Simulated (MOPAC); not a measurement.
# PM3 run of GaSiH4O (SMILES [SiH3][O][GaH])

Aim: the vertical ionisation energy of GaSiH4O at PM3, from 2 runs. 

The calculation is run with MOPAC 23.2.5.

9 further runs of the same task are left out: 1 that didn't finish, 8 set aside as unsound or not needed.

## Step 1: The structure to begin with

The species is GaSiH4O (7 atoms), meant as a doublet with charge 0. SMILES: `[SiH3][O][GaH]`. The shape was relaxed beforehand at PM3. This is one conformer, not always the lowest.

Bond lengths: Si1–O2 1.666 Å, O2–Ga3 1.789 Å, Si1–H4 1.508 Å, Si1–H5 1.508 Å, Si1–H6 1.508 Å, Ga3–H7 1.676 Å. Angles: Si1–O2–Ga3 169.8°, O2–Si1–H4 112.0°, O2–Si1–H5 112.1°, O2–Si1–H6 112.0°, O2–Ga3–H7 117.8°, H4–Si1–H5 106.7°, H4–Si1–H6 106.8°, H5–Si1–H6 106.7°.

## Step 2: The harmonic vibrations at PM3

input.mop reads:

```
PM3 UHF FORCE THERMO(298,398,100) AUX(PRECISION=6) THREADS=1
PM3 frequencies
[SiH3][O][GaH]
Si    -0.989195 +1     0.605913 +1    -0.231451 +1
O      0.425149 +1    -0.226329 +1     0.057976 +1
Ga     2.050674 +1    -0.972722 +1     0.106079 +1
H     -2.161749 +1    -0.322357 +1    -0.423563 +1
H     -0.902592 +1     1.458897 +1    -1.472418 +1
H     -1.344915 +1     1.529136 +1     0.906387 +1
H      2.382311 +1    -2.044073 +1     1.350894 +1
```

The run is started by

```bash
$ mopac input.mop
```

input.out:

```text
MOPAC v23.2.5
PM3 CALCULATION RESULTS
[...]
           Empirical Formula: H4 O Si Ga  =     7 atoms
      MOLECULAR POINT GROUP   :   Cs
[...]
 DIPOLE           X         Y         Z       TOTAL
 POINT-CHG.     4.069     1.350     0.002     4.287
 HYBRID        -1.270    -0.514    -0.001     1.370
 SUM            2.799     0.837     0.001     2.921
          GRADIENT NORM =   0.02010
[...]
         ENERGY IS NOT MEANINGFULL. ZERO POINT ENERGY PRINTED
[...]
 FREQUENCY           -53.41         Si1 -- H 6         +33.1% (-99.9%)      0.4%
[...]
 FREQUENCY            85.42         Si1 -- O 2         +26.0% (281.9%)      0.1%
[...]
 FREQUENCY          1937.02         Ga3 -- H 7         +99.7% ( 99.9%)    100.0%
[...]
 FREQUENCY          1950.30         Si1 -- H 5         +70.5% ( 84.9%)     99.7%
[...]
 FREQUENCY          1952.39         Si1 -- H 6         +49.9% ( 71.4%)     99.0%
[...]
 FREQUENCY          1974.58         Si1 -- H 4         +35.5% ( 58.7%)     97.8%
[...]
   TEMP. (K)   PARTITION FUNCTION   H.O.F.    ENTHALPY  HEAT CAPACITY ENTROPY
                                   KCAL/MOL   CAL/MOLE    CAL/K/MOL  CAL/K/MOL
 298.00  VIB.     0.5372D+02                  2193.1691    12.7276    15.2761
         ROT.     0.6082D+05                   888.2803     2.9808    24.8712
         INT.     0.3267D+07                  3081.4494    15.7084    40.1473
         TRA.     0.1237D+28                  1480.4672     4.9680    40.2054
         TOT.                      -13.729    4561.9166    20.6764    80.3527
 298.00  VIB.     0.5372D+02                  2193.1691    12.7276    15.2761
         ROT.     0.6082D+05                   888.2803     2.9808    24.8712
[...]
           FORCE CONSTANT IN CARTESIAN COORDINATES (Millidynes/A)
    ATOM   CHEMICAL       X               Y               Z
   NUMBER   SYMBOL  FORCE CONSTANT  FORCE CONSTANT  FORCE CONSTANT
      1      Si        6.710658        3.439026        3.449587
      2       O       11.594842        0.610551        0.426461
      3      Ga        6.948437        1.652748        0.018436
      4       H        0.598411        0.654692        1.506566
      5       H        0.611823        1.915641        0.253515
      6       H        0.597647        0.664499        1.497523
      7       H        0.857045        1.370906        0.003015
[...]
 * JOB ENDED NORMALLY *
[...]
```

Run time: 0.08 s. Hardware: 1 thread of Intel Xeon 6975P-C (Granite Rapids), shared host.

## Step 3: The singlet cation: a single-point energy at PM3

mol.mop reads:

```
1SCF CHARGE=1 DISP PM3 AUX(PRECISION=9) THREADS=1
GaH4OSi energy

Si -0.989195 1 0.605913 1 -0.231451 1
O 0.425149 1 -0.226329 1 0.057976 1
Ga 2.050674 1 -0.972722 1 0.106079 1
H -2.161749 1 -0.322357 1 -0.423563 1
H -0.902592 1 1.458897 1 -1.472418 1
H -1.344915 1 1.529136 1 0.906387 1
H 2.382311 1 -2.044073 1 1.350894 1
```

The run is started by

```bash
$ mopac mol.mop
```

mol.out:

```text
MOPAC v23.2.5
PM3 CALCULATION RESULTS
[...]
           Empirical Formula: H4 O Si Ga  =     7 atoms
      MOLECULAR POINT GROUP   :   Cs
[...]
     SCF FIELD WAS ACHIEVED
[...]
                              SUM =        198.58158 KCAL/MOL = FINAL HEAT OF FORMATION
          TOTAL ENERGY            =       -477.29681 EV
          ELECTRONIC ENERGY       =      -1060.88474 EV
          CORE-CORE REPULSION     =        583.58792 EV
          COSMO AREA              =        121.39 SQUARE ANGSTROMS
          COSMO VOLUME            =        108.10 CUBIC ANGSTROMS
          IONIZATION POTENTIAL    =         13.969508 EV
          HOMO LUMO ENERGIES (EV) =        -13.970 -8.379
          NO. OF FILLED LEVELS    =          8
          MOLECULAR WEIGHT        =        117.8515         POINT GROUP:  Cs
[...]
                             CARTESIAN COORDINATES
   1   Si       -0.989195000     0.605913000    -0.231451000
   2    O        0.425149000    -0.226329000     0.057976000
   3   Ga        2.050674000    -0.972722000     0.106079000
   4    H       -2.161749000    -0.322357000    -0.423563000
   5    H       -0.902592000     1.458897000    -1.472418000
   6    H       -1.344915000     1.529136000     0.906387000
   7    H        2.382311000    -2.044073000     1.350894000
           Empirical Formula: H4 O Si Ga  =     7 atoms
      MOLECULAR POINT GROUP   :   Cs
[...]
              NET ATOMIC CHARGES AND DIPOLE CONTRIBUTIONS
  ATOM NO.   TYPE          CHARGE      No. of ELECS.   s-Pop       p-Pop
    1         Si           0.812223        3.1878     0.87955     2.30822
    2          O          -0.623375        6.6234     1.79608     4.82730
    3         Ga           0.958142        2.0419     1.40434     0.63752
    4          H          -0.099771        1.0998     1.09977
    5          H          -0.104670        1.1047     1.10467
    6          H          -0.101054        1.1011     1.10105
    7          H           0.158505        0.8415     0.84149
 DIPOLE           X         Y         Z       TOTAL
 POINT-CHG.     3.372    -2.119     0.854     4.073
 HYBRID        -0.080     0.319    -0.382     0.504
 SUM            3.292    -1.801     0.472     3.782
[...]
 * JOB ENDED NORMALLY *
[...]
```

It took 0.02 s on 1 thread of Intel Xeon 6975P-C (Granite Rapids), shared host.

## Step 4: Results

At PM3:

| quantity | value |
| --- | --- |
| run 2, PM3: heat of formation | -13.7 kcal/mol |
| run 2, PM3: lowest harmonic wavenumber | 53i cm⁻¹ (imaginary) |
| run 2, PM3: highest harmonic wavenumber | 1975 cm⁻¹ |
| singlet cation: total energy | -17.54033 Eh |
| singlet cation: HOMO energy | -13.97 eV |
| singlet cation: LUMO energy | -8.38 eV |
| singlet cation: HOMO–LUMO gap | 5.59 eV |
| singlet cation: heat of formation | 198.6 kcal/mol |
| vertical ionisation energy (to the singlet cation) | 9.207 eV |

What this shows: Removing an electron at fixed nuclei costs 9.21 eV (212 kcal/mol). Only the singlet of the ionised species was computed; a triplet could lie lower. 1 mode is imaginary (lowest 53i cm⁻¹): a first-order saddle point.
